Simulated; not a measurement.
## H4N2Si, SMILES N[Si]N: the interaction energy of a dimer with the counterpoise correction, step by step

Computed with the program's Python interface.

The cells in order, each with its output:

```python
import dft as az

FIRST = [
    ("N", (-0.9845, 0.4275, -0.4974)),
    ("Si", (-0.2058, -0.9991, -0.4042)),
    ("N", (0.9895, -0.3439, 0.5502)),
    ("H", (-1.9413, 0.3307, -0.729)),
    ("H", (-1.0206, 0.8943, 0.3976)),
    ("H", (1.2618, 0.5861, 0.1848)),
    ("H", (1.9006, -0.8957, 0.4978)),
]
SECOND = [
    ("N", (-2.5434, -2.2414, -2.2086)),
    ("Si", (-3.9079, -2.1679, -3.0934)),
    ("N", (-4.4454, -3.6188, -2.481)),
    ("H", (-2.1221, -1.3565, -2.0744)),
    ("H", (-2.7257, -2.5443, -1.2624)),
    ("H", (-3.6636, -4.297, -2.4446)),
    ("H", (-5.1461, -4.0985, -3.1261)),
]
```

```python
def energy(atoms, ghosts=()):
    molecule = az.Crystal.molecule()
    for symbol, xyz in atoms:
        molecule = molecule.atom(symbol, xyz)
    calc = (
        molecule.calculation()
        .basis(gaussian="cc-pVDZ")
        .functional("hf")
    )
    deck = calc.input()
    if ghosts:
        deck = deck.set(az.key.basis.gaussian.ghost_atoms, [{"symbol": s, "position_ang": list(xyz)} for s, xyz in ghosts])
    return az.Session.from_dict(deck).plan().execute().report["free_energy_ev"]
```

```python
# ghost atoms carry the functions of the partner
both = energy(FIRST + SECOND)
alone = energy(FIRST) + energy(SECOND)
ghosted = energy(FIRST, SECOND) + energy(SECOND, FIRST)
print(f"dimer {both:.6f} eV")
print(f"interaction, uncorrected   {23.060548 * (both - alone):8.3f} kcal/mol")
print(f"interaction, counterpoise  {23.060548 * (both - ghosted):8.3f} kcal/mol")
print(f"basis-set superposition    {23.060548 * (alone - ghosted):8.3f} kcal/mol")
```

    dimer -21777.150728 eV
    interaction, uncorrected      7.314 kcal/mol
    interaction, counterpoise     8.412 kcal/mol
    basis-set superposition       1.098 kcal/mol

Uncorrected it is 7.314 kcal/mol, with the counterpoise correction 8.412 kcal/mol; the difference, 1.10 kcal/mol, is the superposition error. In this basis both values are repulsive.

Caveats:
- Total energies depend on the basis set; only differences at equal settings carry meaning.
- The dimer is a generated trial pose of unrelaxed monomers, not a minimum, so the figure is no binding energy, and the basis set is small.
- Hartree-Fock leaves correlation out, so bond, atomisation and ionisation energies come out well too low.
- This level lacks the dispersion part of the attraction (electrostatics and induction are there), which can decide the sign where the interaction is weak.
- It ran for 7.5 s on 1 thread of Arm Neoverse V1, with other jobs on the host, peak memory 0.32 GiB.

(Lines on the test bed's own set-up are left out of the output.)
